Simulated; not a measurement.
**Ca2Zr3Se3: what a guessed cell relaxes into**

The task: take a trial cell of Ca2Zr3Se3 to zero force and stress.

Computed with an electronic-structure code (DFT PBE, scalar-relativistic, plane waves, PAW, unless a step's input says otherwise).

### 1 The system as given

Symmetry: Pm-3m, No. 221, cubic system. The conventional cell has a = 4.925 Å, b = 4.925 Å, c = 4.925 Å, α = 90.00°, β = 90.00°, γ = 90.00°. Around Ca (site symmetry m-3m) lie 6 Se at 2.46 Å. Around Ca (site symmetry m-3m) lie 6 Zr at 2.46 Å. Zr (site symmetry 4/mmm) has 2 Ca at 2.46 Å and 4 Se at 2.46 Å as nearest neighbours. Se (site symmetry 4/mmm) has 2 Ca at 2.46 Å and 4 Zr at 2.46 Å as nearest neighbours.

Coordinates:

```
CELL_PARAMETERS angstrom
4.92543 0.00000 0.00000
0.00000 4.92543 0.00000
0.00000 0.00000 4.92543
ATOMIC_POSITIONS crystal
Ca 0.00000 0.00000 0.00000
Ca 0.50000 0.50000 0.50000
Zr 0.00000 0.50000 0.50000
Zr 0.50000 0.00000 0.50000
Zr 0.50000 0.50000 0.00000
Se 0.50000 0.00000 0.00000
Se 0.00000 0.50000 0.00000
Se 0.00000 0.00000 0.50000
```

Recipe of the guess: random cell by space group and Wyckoff sites (Pm-3m, No. 221). The dimensions are guesses.

### 2 A first look at the guess

Input file input.yaml:

```yaml
crystal:
  lattice:
    - [4.92542686, 0.0, 0.0]
    - [0.0, 4.92542686, 0.0]
    - [0.0, 0.0, 4.92542686]
  atoms:
    - { symbol: Ca, position: [0.0, 0.0, 0.0] }
    - { symbol: Ca, position: [0.5, 0.5, 0.5] }
    - { symbol: Zr, position: [0.0, 0.5, 0.5] }
    - { symbol: Zr, position: [0.5, 0.0, 0.5] }
    - { symbol: Zr, position: [0.5, 0.5, 0.0] }
    - { symbol: Se, position: [0.5, 0.0, 0.0] }
    - { symbol: Se, position: [0.0, 0.5, 0.0] }
    - { symbol: Se, position: [0.0, 0.0, 0.5] }
basis:
  ecutwfc: 420
kpoints:
  mp_grid: { grid: [4, 4, 4] }
hamiltonian:
  xc: pbe
scf:
  occupations: { method: gaussian, width: 0.1 }
  lower_state_search: "off"
output:
  forces: true
  stress: true
  eigenvalues: true
```

On the command line:

```
$ dft run input.yaml --threads 1 --pin off --max-ram 2048MiB --backend cpu --events-out ev --progress --plain --runs-dir out
```

The program printed (excerpt; [...] marks lines left out):

```text
[...]
SCF converged after 7 iterations
Free energy (F): -32584.980102 eV
[...]
E sigma→0 (E₀):  -32584.945491 eV
Entropy (-TS):   -0.069222 eV (-8.653 meV/atom)
Fermi energy:    19.622414 eV
[...]
--- Forces (eV/Å), atoms counted from 1 ---
  atom   1  Ca    -0.00000000     0.00000000     0.00000000
  atom   2  Ca     0.00000000    -0.00000000    -0.00000000
  atom   3  Zr     0.00000000    -0.00000000    -0.00000000
  atom   4  Zr     0.00000000    -0.00000000    -0.00000000
  atom   5  Zr     0.00000000     0.00000000     0.00000000
  atom   6  Se     0.00000000    -0.00000000     0.00000000
  atom   7  Se     0.00000000    -0.00000000    -0.00000000
  atom   8  Se     0.00000000     0.00000000    -0.00000000
[...]
--- Stress (GPa, compression-positive) ---
       77.063759       0.000000       0.000000
        0.000000      77.063759       0.000000
        0.000000       0.000000      77.063759
  P = ⅓ Tr σ = 77.0638 GPa (770.638 kbar)
--- Band table (eV; the first three rows and the last of 10) ---
[...]
```

It took 5.7 s on 1 thread of Arm Neoverse V2, shared host; peak memory 0.41 GiB.

From the probe: pressure 77.1 GPa, largest force 0.00 eV/Å, gap on this mesh none (metal). A cheap, loose relaxation comes first.

(Part 1 of 3 ends here.)
